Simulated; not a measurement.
# CdOs3: a trial structure relaxed

Where does CdOs3 go from the start given, Cu3Au (L1_2) type (Pm-3m, No. 221)?

Computed with an electronic-structure code (DFT PBE, scalar-relativistic, plane waves, PAW, unless a step's input says otherwise).

### Step 1. Starting point

Symmetry: Pm-3m, No. 221, cubic system. The conventional cell has a = 3.965 Å, b = 3.965 Å, c = 3.965 Å, α = 90.00°, β = 90.00°, γ = 90.00°. Cd (site symmetry m-3m) is surrounded by 12 Os at 2.80 Å. Around Os (site symmetry 4/mmm) lie 4 Cd at 2.80 Å and 8 Os at 2.80 Å.

As a file:

```
Cd Os
1.0
     3.96535    0.00000    0.00000
     0.00000    3.96535    0.00000
     0.00000    0.00000    3.96535
Cd Os
1 3
Direct
  0.00000 0.00000 0.00000
  0.00000 0.50000 0.50000
  0.50000 0.00000 0.50000
  0.50000 0.50000 0.00000
```

### Step 2. Quick check of gap, pressure and forces

File input.yaml:

```yaml
crystal:
  lattice:
    - [3.9653533908, 0.0, 0.0]
    - [0.0, 3.9653533908, 0.0]
    - [0.0, 0.0, 3.9653533908]
  atoms:
    - { symbol: Cd, position: [0.0, 0.0, 0.0] }
    - { symbol: Os, position: [0.0, 0.5, 0.5] }
    - { symbol: Os, position: [0.5, 0.0, 0.5] }
    - { symbol: Os, position: [0.5, 0.5, 0.0] }
basis:
  ecutwfc: 420
kpoints:
  mp_grid: { grid: [4, 4, 4] }
hamiltonian:
  xc: pbe
scf:
  occupations: { method: gaussian, width: 0.1 }
  lower_state_search: "off"
output:
  forces: true
  stress: true
  eigenvalues: true
```

Launch:

```console
$ dft run input.yaml --threads 1 --pin off --max-ram 2560MiB --backend cpu --events-out ev --progress --plain --runs-dir out
```

What it wrote (excerpt; [...] marks lines left out):

```text
[...]
SCF converged after 6 iterations
Free energy (F): -42404.348034 eV
[...]
E sigma→0 (E₀):  -42404.319005 eV
Entropy (-TS):   -0.058058 eV (-14.515 meV/atom)
Fermi energy:    22.249627 eV
[...]
--- Forces (eV/Å), atoms counted from 1 ---
  atom   1  Cd     0.00000000    -0.00000000     0.00000000
  atom   2  Os     0.00000000    -0.00000000     0.00000000
  atom   3  Os     0.00000000    -0.00000000    -0.00000000
  atom   4  Os     0.00000000    -0.00000000    -0.00000000
[...]
--- Stress (GPa, compression-positive) ---
       -0.856841       0.000000       0.000000
       -0.000000      -0.856841       0.000000
       -0.000000       0.000000      -0.856841
  P = ⅓ Tr σ = -0.8568 GPa (-8.568 kbar)
--- Band table (eV; the first three rows and the last of 10) ---
[...]
```

Run time: 1.5 s. Hardware: 1 thread of Intel Xeon 6975P-C (Granite Rapids), shared host; peak memory 0.34 GiB.

Read-out: pressure -0.9 GPa, largest force 0.00 eV/Å, gap on this mesh none (metal). The gap decides the next run's mesh: 12×12×12 points.

### Step 3. Full relaxation

input.yaml, as its differences from that of step 2:

```diff
@@ -13,3 +13,3 @@
 kpoints:
-  mp_grid: { grid: [4, 4, 4] }
+  mp_grid: { grid: [12, 12, 12] }
 hamiltonian:
@@ -18,3 +18,2 @@
   occupations: { method: gaussian, width: 0.1 }
-  lower_state_search: "off"
 output:
@@ -23 +22,10 @@
   eigenvalues: true
+  write_density: true
+  write_potential: true
+  elf: true
+  volumetric_format: npy
+relax:
+  adjacent_minimum: "off"
+  f_tol: 0.01
+  max_steps: 80
+  cell: { stress_tol: 0.05 }
```

Launch:

```console
$ dft run input.yaml --threads 1 --pin off --max-ram 2560MiB --backend cpu --events-out ev --progress --plain --runs-dir out
```

What it wrote:

```text
Warning: RAYON_NUM_THREADS=1 ignored (pool sized by the plan → 1); use --threads N
Engine: dft, x86_64-unknown-linux-gnu
Pseudopotentials: kind: paw
Pseudopotential: Cd, paw, valence charge 20, recommended cutoff 420 eV (normal), Cd.paw
Pseudopotential: Os, paw, valence charge 16, recommended cutoff 420 eV (normal), Os.paw
Functional definition: PBE
  parameter kappa = 0.804
  parameter beta = 0.06672455060314922
  exchange = pbe_x(kappa = kappa, mu = beta*pi^2/3)
  correlation = pbe_c(beta = beta)
Crystal: 4 atoms, lattice volume = 62.351 Å³
Basis set: ecut = 420 eV, 1213 PW (Γ), exchange–correlation on 54×54×54 points (8 copies of the dense FFT grid, shifted against one another)
Bands: 41, of which v1, the nominal top of the filled ones, is band 34 counted from 1 (33 counted from 0)
Symmetry: 48 space group operations
Space group: Pm-3m (ITA 221), of the structure as read, at distance tolerance 4.0e-5 Å
k-points: 84 of 1728
Non-local potential: Cd, projectors of the file, l = 0: 3, l = 1: 2, l = 2: 2, l = 3: 1
Non-local potential: Os, projectors of the file, l = 0: 3, l = 1: 2, l = 2: 2, l = 3: 1
PAW form: soft (Blöchl's): semilocal exchange-correlation on the pseudo side does not see the compensation charge
PAW one-centre angular grid: Cd, 590 points (default); XC on 64 Gauss nodes
PAW one-centre angular grid: Os, 590 points (default); XC on 64 Gauss nodes
Initial density: superposition of atomic densities (neutral atoms: chi_scale 0, normalization atom), corrected by the library's trained network
Initial wavefunctions: pseudopotential atomic-orbital guess
Functional: x = pbe(κ = 0.804, μ = 0.2195149727645171), c = pbe(β = 0.06672455060314922)
SCF iter   1: F=—  HF=-42404.489311 eV  |F-HF|=—  |Δ(HF+E_count)|=         —  Δρ=8.06e-3  dr2=1.94e-2  ethr=1.77e-3  ⟨swp⟩=5.2  Hψ=10773  notcnv=0
preconditioner: auto → Kerker (q_TF=auto, 2.768 Å⁻¹)  [metal: Δε(μ)=0.001 eV  Ē_g=7.569 eV  σ=0.100 eV  W_gap=0.01  n_scr=26 (ndim 8)  ℏωp=28.2 eV  f_vac=0.000  D(μ)=8.44/eV (n_scr^D=122)]
SCF iter   2: F=—  HF=-42404.487446 eV  |F-HF|=—  |Δ(HF+E_count)|=   1.86e-3  Δρ=3.08e-3  dr2=3.02e-3  ethr=2.85e-5  ⟨swp⟩=2.1  Hψ=4682  notcnv=0
SCF iter   3: F=—  HF=-42404.487254 eV  |F-HF|=—  |Δ(HF+E_count)|=   1.92e-4  Δρ=7.18e-4  dr2=2.03e-4  ethr=4.45e-6  ⟨swp⟩=2.2  Hψ=4372  notcnv=0
SCF iter   4: F=—  HF=-42404.487248 eV  |F-HF|=—  |Δ(HF+E_count)|=   6.48e-6  Δρ=1.06e-4  dr2=1.03e-5  ethr=2.98e-7  ⟨swp⟩=2.0  Hψ=4220  notcnv=0
SCF iter   5: F=—  HF=-42404.487262 eV  |F-HF|=—  |Δ(HF+E_count)|=   1.42e-5  Δρ=2.64e-5  dr2=4.88e-7  ethr=1.51e-8  ⟨swp⟩=2.0  Hψ=4525  notcnv=0
SCF iter   6: F=-42404.487262 eV  HF=-42404.487262 eV  |F-HF|=1.46e-8  |Δ(HF+E_count)|=   1.29e-7  Δρ=6.61e-6  dr2=2.62e-8  ethr=1.47e-10  ⟨swp⟩=10.4  Hψ=19609  notcnv=0
SCF 1 converged in 6 iterations: F = -42404.487262 eV  dr2 = 2.62e-8
relax step   1: F+E_penalty+E_count = -42404.48726194 eV  Δ(F+E_penalty+E_count) = +0.000e0 eV  max|allowed force component| = 1.622e-28 eV/Å  Δτ_max = 0.0000 Å  P = -1.386 GPa  Ω = 62.351 Å³  (6 SCF iters, dr2 threshold 1.00e-7 eV, accepted)
Crystal: 4 atoms, lattice volume = 61.281 Å³
Initial density: handed on by an earlier stage of this run
Initial wavefunctions: those handed on with the density
iter 1 solved again at ethr=1.19e-6 eV; its pass at ethr=3.10e-3 eV (dr2=8.11e-4 eV) is discarded
SCF iter   1: F=—  HF=-42404.482076 eV  |F-HF|=—  |Δ(HF+E_count)|=         —  Δρ=9.95e-4  dr2=8.23e-4  ethr=1.19e-6  ⟨swp⟩=2.0  Hψ=14176  notcnv=0
preconditioner: auto → Kerker (q_TF=auto, 2.776 Å⁻¹)  [metal: Δε(μ)=0.006 eV  Ē_g=7.697 eV  σ=0.100 eV  W_gap=0.03  n_scr=26 (ndim 8)  ℏωp=28.5 eV  f_vac=0.000  D(μ)=8.13/eV (n_scr^D=122)]
SCF iter   2: F=—  HF=-42404.481933 eV  |F-HF|=—  |Δ(HF+E_count)|=   1.43e-4  Δρ=4.76e-4  dr2=2.54e-4  ethr=1.19e-6  ⟨swp⟩=2.0  Hψ=3815  notcnv=0
SCF iter   3: F=—  HF=-42404.481870 eV  |F-HF|=—  |Δ(HF+E_count)|=   6.32e-5  Δρ=1.40e-4  dr2=2.56e-5  ethr=3.73e-7  ⟨swp⟩=2.0  Hψ=4165  notcnv=0
SCF iter   4: F=—  HF=-42404.481862 eV  |F-HF|=—  |Δ(HF+E_count)|=   7.22e-6  Δρ=4.06e-5  dr2=8.56e-7  ethr=3.76e-8  ⟨swp⟩=2.0  Hψ=4824  notcnv=0
iter 5 did not close the SCF: its close was put off for the readings that it lacked (scf_convergence_deferred on its scf_iter line)
SCF iter   5: F=-42404.481862 eV  HF=-42404.481862 eV  |F-HF|=2.20e-8  |Δ(HF+E_count)|=   2.34e-7  Δρ=7.57e-6  dr2=3.78e-8  ethr=1.26e-9  ⟨swp⟩=2.1  Hψ=5996  notcnv=0
SCF iter   6: F=-42404.481862 eV  HF=-42404.481862 eV  |F-HF|=1.60e-10  |Δ(HF+E_count)|=   4.42e-9  Δρ=1.26e-6  dr2=8.30e-10  ethr=5.55e-11  ⟨swp⟩=5.1  Hψ=18554  notcnv=0
SCF 2 converged in 6 iterations: F = -42404.481862 eV  dr2 = 8.30e-10
relax step   2: F+E_penalty+E_count = -42404.48186223 eV  Δ(F+E_penalty+E_count) = +5.400e-3 eV  max|allowed force component| = 7.100e-30 eV/Å  Δτ_max = 0.0000 Å  P = +3.235 GPa  Ω = 61.281 Å³  energy of the carried Pulay correction = +5.097e-4 eV  (6 SCF iters, dr2 threshold 4.00e-7 eV, rejected (line search))
Crystal: 4 atoms, lattice volume = 62.026 Å³
iter 1 solved again at ethr=6.22e-7 eV; its pass at ethr=3.10e-3 eV (dr2=4.23e-4 eV) is discarded
SCF iter   1: F=—  HF=-42404.488957 eV  |F-HF|=—  |Δ(HF+E_count)|=         —  Δρ=7.00e-4  dr2=4.19e-4  ethr=6.22e-7  ⟨swp⟩=1.1  Hψ=14203  notcnv=0
preconditioner: auto → Kerker (q_TF=auto, 2.770 Å⁻¹)  [metal: Δε(μ)=0.001 eV  Ē_g=7.616 eV  σ=0.100 eV  W_gap=0.01  n_scr=26 (ndim 8)  ℏωp=28.3 eV  f_vac=0.000  D(μ)=8.27/eV (n_scr^D=122)]
SCF iter   2: F=—  HF=-42404.488886 eV  |F-HF|=—  |Δ(HF+E_count)|=   7.11e-5  Δρ=3.35e-4  dr2=1.30e-4  ethr=6.16e-7  ⟨swp⟩=2.0  Hψ=3821  notcnv=0
SCF iter   3: F=—  HF=-42404.488854 eV  |F-HF|=—  |Δ(HF+E_count)|=   3.22e-5  Δρ=9.91e-5  dr2=1.31e-5  ethr=1.91e-7  ⟨swp⟩=2.0  Hψ=4200  notcnv=0
SCF iter   4: F=—  HF=-42404.488850 eV  |F-HF|=—  |Δ(HF+E_count)|=   4.50e-6  Δρ=2.88e-5  dr2=4.28e-7  ethr=1.93e-8  ⟨swp⟩=2.0  Hψ=4856  notcnv=0
SCF iter   5: F=—  HF=-42404.488863 eV  |F-HF|=—  |Δ(HF+E_count)|=   1.29e-5  Δρ=5.45e-6  dr2=2.01e-8  ethr=6.29e-10  ⟨swp⟩=2.0  Hψ=5860  notcnv=0
SCF iter   6: F=—  HF=-42404.488863 eV  |F-HF|=—  |Δ(HF+E_count)|=   2.48e-9  Δρ=9.59e-7  dr2=4.76e-10  ethr=2.95e-11  ⟨swp⟩=2.0  Hψ=4899  notcnv=0
SCF iter   7: F=-42404.488863 eV  HF=-42404.488863 eV  |F-HF|=1.46e-11  |Δ(HF+E_count)|=  7.28e-12  Δρ=3.30e-7  dr2=3.81e-11  ethr=1.00e-12  ⟨swp⟩=5.7  Hψ=14120  notcnv=0
SCF 3 converged in 7 iterations: F = -42404.488863 eV  dr2 = 3.81e-11
relax step   3: F+E_penalty+E_count = -42404.48886254 eV  Δ(F+E_penalty+E_count) = -1.601e-3 eV  max|allowed force component| = 1.157e-29 eV/Å  Δτ_max = 0.0000 Å  P = -0.033 GPa  Ω = 62.026 Å³  energy of the carried Pulay correction = +1.538e-4 eV  (7 SCF iters, accepted)
Initial wavefunctions: pseudopotential atomic-orbital guess (no wavefunctions were taken with the density)
iter 1 solved again at ethr=1.39e-8 eV; its pass at ethr=3.10e-3 eV (dr2=9.43e-6 eV) is discarded
SCF iter   1: F=—  HF=-42404.488683 eV  |F-HF|=—  |Δ(HF+E_count)|=         —  Δρ=1.61e-5  dr2=2.57e-8  ethr=1.39e-8  ⟨swp⟩=3.2  Hψ=19591  notcnv=0
preconditioner: auto → Kerker (q_TF=auto, 2.770 Å⁻¹)  [metal: Δε(μ)=0.003 eV  Ē_g=7.609 eV  σ=0.100 eV  W_gap=0.01  n_scr=26 (ndim 8)  ℏωp=28.3 eV  f_vac=0.000  D(μ)=8.27/eV (n_scr^D=122)]
SCF iter   2: F=—  HF=-42404.488702 eV  |F-HF|=—  |Δ(HF+E_count)|=   1.83e-5  Δρ=8.34e-6  dr2=7.35e-9  ethr=3.78e-11  ⟨swp⟩=2.0  Hψ=6307  notcnv=0
SCF iter   3: F=—  HF=-42404.488702 eV  |F-HF|=—  |Δ(HF+E_count)|=   1.34e-9  Δρ=1.53e-6  dr2=3.34e-10  ethr=1.08e-11  ⟨swp⟩=2.6  Hψ=6048  notcnv=0
iter 4 did not close the SCF: its close was put off for the readings that it lacked (scf_convergence_deferred on its scf_iter line)
SCF iter   4: F=-42404.488702 eV  HF=-42404.488702 eV  |F-HF|=1.46e-11  |Δ(HF+E_count)|=  4.37e-11  Δρ=1.68e-7  dr2=1.44e-11  ethr=1.00e-12  ⟨swp⟩=1.6  Hψ=3775  notcnv=0
iter 5 did not close the SCF: its close was put off for the readings that it lacked (scf_convergence_deferred on its scf_iter line)
SCF iter   5: F=-42404.488702 eV  HF=-42404.488702 eV  |F-HF|=7.28e-12  |Δ(HF+E_count)|=  7.28e-12  Δρ=4.19e-8  dr2=1.44e-12  ethr=1.00e-12  ⟨swp⟩=1.0  Hψ=3444  notcnv=0
iter 6 did not close the SCF: its close was put off for the readings that it lacked (scf_convergence_deferred on its scf_iter line)
SCF iter   6: F=-42404.488702 eV  HF=-42404.488702 eV  |F-HF|=1.46e-11  |Δ(HF+E_count)|=  2.18e-11  Δρ=1.14e-8  dr2=1.04e-13  ethr=1.00e-12  ⟨swp⟩=1.0  Hψ=3444  notcnv=0
iter 7 did not close the SCF: its close was put off for the readings that it lacked (scf_convergence_deferred on its scf_iter line)
SCF iter   7: F=-42404.488702 eV  HF=-42404.488702 eV  |F-HF|=0.00e0  |Δ(HF+E_count)|=  1.46e-11  Δρ=2.66e-9  dr2=4.72e-15  ethr=1.00e-12  ⟨swp⟩=1.0  Hψ=3444  notcnv=0
SCF iter   8: F=-42404.488702 eV  HF=-42404.488702 eV  |F-HF|=7.28e-12  |Δ(HF+E_count)|=  7.28e-12  Δρ=5.85e-10  dr2=1.66e-16  ethr=1.00e-12  ⟨swp⟩=2.0  Hψ=8673  notcnv=0
SCF 4 converged in 8 iterations: F = -42404.488702 eV  dr2 = 1.66e-16
relax step   4: F+E_penalty+E_count = -42404.48870159 eV  Δ(F+E_penalty+E_count) = +1.610e-4 eV  max|allowed force component| = 8.842e-30 eV/Å  Δτ_max = 0.0000 Å  P = -0.030 GPa  Ω = 62.026 Å³  stress off target by 3.04e-2 GPa  SCF on the basis re-selected at this cell (its energy is not comparable with the rows above)  (8 SCF iters)
basis re-selected at this cell: Δ(F+E_penalty+E_count) = +1.610e-4 eV, ΔP = +0.003 GPa vs the last step (what re-selecting the basis moved, of the pressure what is left beyond the Pulay correction that the steps carried, after the strain that the cell walked since its last selection, with what the two solves' SCF thresholds leave and, on support functions, any second-order correction that the steps lacked; it is no measure of the basis error at this ecutwfc). This SCF's stress stands 3.04e-2 GPa from its target on what of the cell is left free (relax.cell.stress_tol is 5.00e-2 GPa) and its largest allowed force component is 8.84e-30 eV/Å (relax.f_tol is 1.00e-2 eV/Å): within both
SCF converged after 8 iterations
Free energy (F): -42404.488702 eV
Harris-Foulkes:  -42404.488702 eV  (|F-HF|=7.28e-12)
Internal energy: -42404.447369 eV  (E = F + TS)
E sigma→0 (E₀):  -42404.468035 eV
Entropy (-TS):   -0.041333 eV (-10.333 meV/atom)
Fermi energy:    22.399692 eV
--- Per-component energies (eV) ---
  E_band       = -571.232854
  E_kinetic    = 2193.585218
  E_local      = -5130.243778  (includes V_loc(G=0)·N_el)
  E_nonlocal   = 25.171598
  E_hartree    = 2288.660581
  E_xc         = -976.671608
  E_vxc        = -1073.566590  (∫ρ·V_xc dr)
  E_paw        = -31115.662692  (= ΣΔE_a)
  E_vpaw       = -1163.500231  (= ΣTr[D̂ρ^β])
  E_aug_tail   = -0.000232  (compensation charges beyond the density's cutoff)
  E_ewald      = -9689.286456
  E_smearing   = -0.041333  (= −TS)
  E_closure    = 0.000000  (closes the sum)
  Σ components = -42404.488702   (vs F -42404.488702, Δ=0.00e0)
--- Forces (eV/Å), atoms counted from 1 ---
  atom   1  Cd     0.00000000     0.00000000    -0.00000000
  atom   2  Os     0.00000000     0.00000000     0.00000000
  atom   3  Os    -0.00000000     0.00000000     0.00000000
  atom   4  Os     0.00000000     0.00000000     0.00000000
  max |Σ_I F_I| component: 1.38e-29 eV/Å
--- Stress (GPa, compression-positive) ---
       -0.030401       0.000000      -0.000000
        0.000000      -0.030401      -0.000000
       -0.000000      -0.000000      -0.030401
  P = ⅓ Tr σ = -0.0304 GPa (-0.304 kbar)
--- Band table (eV; the first three rows and the last of 84) ---
  k-point 0: bands = ["-80.2763", "-63.6388", "-63.5758", "-63.5758", "-41.3333", "-41.3333", "-41.3333", "-23.3146", "-23.3146", "-23.3146", "-22.9766", "-22.9766", "-22.9766", "-22.8031", "-22.8031", "-22.8031", "12.2631", "12.9335", "12.9335", "13.2064", "13.2064", "13.2064", "15.7753", "18.0205", "18.0205", "18.0205", "18.6711", "18.6711", "22.1572", "22.1572", "22.1572", "23.4324", "23.4324", "23.6636", "23.6636", "23.6636", "24.6031", "25.2394", "25.2394", "25.2394", "31.3474"]
  k-point 1: bands = ["-80.2763", "-63.6379", "-63.5768", "-63.5758", "-41.3334", "-41.3333", "-41.3333", "-23.3098", "-23.3098", "-23.3067", "-22.9781", "-22.9781", "-22.9772", "-22.8127", "-22.8068", "-22.8068", "12.3554", "12.9579", "12.9647", "13.2150", "13.2276", "13.2276", "15.8394", "18.0175", "18.0556", "18.0556", "18.5938", "18.7256", "21.8768", "21.8768", "22.1209", "23.1482", "23.4212", "23.5022", "23.6415", "23.6415", "24.4870", "25.2398", "25.4823", "25.4823", "30.9551"]
  k-point 2: bands = ["-80.2763", "-63.6351", "-63.5795", "-63.5758", "-41.3334", "-41.3333", "-41.3333", "-23.2960", "-23.2960", "-23.2833", "-22.9828", "-22.9828", "-22.9786", "-22.8405", "-22.8170", "-22.8170", "12.6244", "13.0247", "13.0570", "13.2386", "13.2870", "13.2870", "16.0226", "18.0091", "18.1542", "18.1542", "18.3541", "18.8899", "21.3295", "21.3295", "22.0230", "22.4205", "23.1181", "23.3742", "23.3742", "23.3758", "24.1636", "25.2408", "26.1772", "26.1772", "30.1347"]
  k-point 83: bands = ["-80.2763", "-63.5966", "-63.5966", "-63.5966", "-41.3340", "-41.3340", "-41.3340", "-23.5044", "-23.2428", "-23.2428", "-23.2428", "-22.8472", "-22.8472", "-22.8002", "-22.8002", "-22.8002", "12.9703", "12.9703", "12.9703", "13.7274", "13.7274", "15.3030", "17.3588", "17.3588", "17.3588", "19.7872", "19.7872", "19.7872", "21.2397", "21.2397", "21.2397", "21.9209", "21.9209", "21.9209", "22.2453", "22.7439", "22.7439", "24.6485", "24.6485", "24.6485", "28.8134"]
--- Relaxed structure (3 steps of the walk, 2 accepted, 1 SCFs on fresh bases) ---
  F+E_penalty+E_count = -42404.48870159 eV   max|allowed force component| = 8.842e-30 eV/Å   (the final SCF, on the basis selected at the relaxed cell)
  cell:  # Å, volume = 62.0264 Å³
    - [3.958453755703142, 0.0, 6.419766481290786e-35]
    - [6.419766481290786e-35, 3.958453755703142, 0.0]
    - [6.419766481290786e-35, 0.0, 3.958453755703142]
  atoms:
    - { symbol: Cd, position: [-6.441923515615744e-47, 1.3228950076710902e-47, -5.521648727670638e-48] }
    - { symbol: Os, position: [-4.2331247478440195e-47, 0.5, 0.5] }
    - { symbol: Os, position: [0.5, -5.1765456821912236e-48, 0.5] }
    - { symbol: Os, position: [0.5, 0.5, 1.8415348852535228e-48] }
```

Run time: 28 s. Hardware: 1 thread of Intel Xeon 6975P-C (Granite Rapids), shared host; peak memory 0.48 GiB.

The steps of the relaxation:

```csv
step,energy from step 1 (eV/cell),largest force component (eV/Å),pressure (GPa),volume (Å³)
1,0.0000,0.0000,-1.39,62.35
2,0.0054,0.0000,3.24,61.28
3,-0.0016,0.0000,-0.03,62.03
4,-0.0014,0.0000,-0.03,62.03
```

Step 1 is the start. Step 4 repeats the geometry before it on a plane-wave basis chosen anew for that cell, so its energy need not be comparable with the rows above. Step 2 was tried and not accepted.

|  | before | after | change |
| --- | --- | --- | --- |
| a (Å) | 3.965 | 3.958 | -0.2 % |
| b (Å) | 3.965 | 3.958 | -0.2 % |
| c (Å) | 3.965 | 3.958 | -0.2 % |
| volume (Å³/atom) | 15.59 | 15.51 | -0.5 % |
| shortest distance (Å) | 2.804 | 2.799 | -0.2 % |
| space group (0.01 Å) | Pm-3m | Pm-3m | same |

The run keeps the 48 symmetry operations of the start, so it could not have lowered the symmetry.

Density in a lattice plane of the grid's cell (edges 3.96 and 3.96 Å, at 0.000 of the third edge), which holds Cd and Os.

Ten even steps from '0' (0.16 e/Å³) to '9' (26.53 e/Å³):
```
875310000000000000001357
543100000000000000000134
211000000000000000000011
000000000000000000000000
000000000000000000000000
000000000000000000000000
000000000011111000000000
000000000122222100000000
000000001122222110000000
000000001222222210000000
000000001122222110000000
000000000122222100000000
000000000011111000000000
000000000000000000000000
000000000000000000000000
000000000000000000000000
211000000000000000000011
543100000000000000000134
875310000000000000001357
986310000000000000001368
```
Columns run along the first of these edges and rows up along the second, over one cell in 24 and 20 even steps from the bottom left corner. Atoms in the plane (fractional): Cd at (1.00, 1.00), Os at (0.50, 0.50).

ELF in the same plane.

Ten even steps from '0' (0.16) to '9' (0.92):
```
986532000000000000023568
665421000000000000012456
443210000111111100001234
221100011111111111000112
000000111111211111100000
000001111234543211110000
000011113466766431111000
000111135666666653111100
000111146664346664111100
000111246652025664211100
000111146664346664111100
000111135666666653111100
000011113466766431111000
000001111234543211110000
000000111111211111100000
221100011111111111000112
443210000111111100001234
665421000000000000012456
986532000000000000023568
997532000000000000023579
```
Columns run along the first of these edges and rows up along the second, over one cell in 24 and 20 even steps from the bottom left corner. Atoms in the plane (fractional): Cd at (1.00, 1.00), Os at (0.50, 0.50).

Both are smooth fields of the valence electrons: close to the nuclei they are not physical.

### Step 4. Reference for the rattle test

File input.yaml:

```yaml
crystal:
  lattice:
    - [-3.9584537557, 0.0, 0.0]
    - [0.0, 0.0, -3.9584537557]
    - [0.0, -7.9169075114, 0.0]
  atoms:
    - { symbol: Cd, position: [0.0, 1.0, 1.0] }
    - { symbol: Cd, position: [0.0, 1.0, 0.5] }
    - { symbol: Os, position: [0.0, 0.5, 0.75] }
    - { symbol: Os, position: [0.0, 0.5, 0.25] }
    - { symbol: Os, position: [0.5, 0.5, 0.5] }
    - { symbol: Os, position: [0.5, 0.5, 0.0] }
    - { symbol: Os, position: [0.5, 1.0, 0.75] }
    - { symbol: Os, position: [0.5, 1.0, 0.25] }
basis:
  ecutwfc: 420
kpoints:
  mp_grid: { grid: [6, 6, 4] }
hamiltonian:
  xc: pbe
scf:
  occupations: { method: gaussian, width: 0.1 }
output:
  forces: true
  stress: true
  eigenvalues: true
```

Launch:

```console
$ dft run input.yaml --threads 1 --pin off --max-ram 2560MiB --backend cpu --events-out ev --progress --plain --runs-dir out
```

What it wrote (excerpt; [...] marks lines left out):

```text
[...]
SCF converged after 6 iterations
Free energy (F): -84808.973069 eV
[...]
E sigma→0 (E₀):  -84808.934987 eV
Entropy (-TS):   -0.076165 eV (-9.521 meV/atom)
Fermi energy:    22.404556 eV
[...]
--- Forces (eV/Å), atoms counted from 1 ---
  atom   1  Cd     0.00000000     0.00000000     0.00000000
  atom   2  Cd     0.00000000     0.00000000     0.00000000
  atom   3  Os     0.00000000     0.00000000     0.00000000
  atom   4  Os     0.00000000     0.00000000     0.00000000
  atom   5  Os    -0.00000000     0.00000000     0.00000000
  atom   6  Os    -0.00000000     0.00000000     0.00000000
  atom   7  Os     0.00000000     0.00000000     0.00000000
  atom   8  Os     0.00000000     0.00000000     0.00000000
[...]
--- Stress (GPa, compression-positive) ---
        0.073773       0.000000       0.000000
        0.000000      -0.117271       0.000000
       -0.000000       0.000000       0.073773
  P = ⅓ Tr σ = 0.0101 GPa (0.101 kbar)
--- Band table (eV; the first three rows and the last of 30) ---
[...]
```

It took 8 s on 1 thread of Intel Xeon 6975P-C (Granite Rapids), shared host; peak memory 0.54 GiB.

The cell is 2 times the relaxed one, so that distortions of longer period can show.

(Continued in part 2 of 2.)
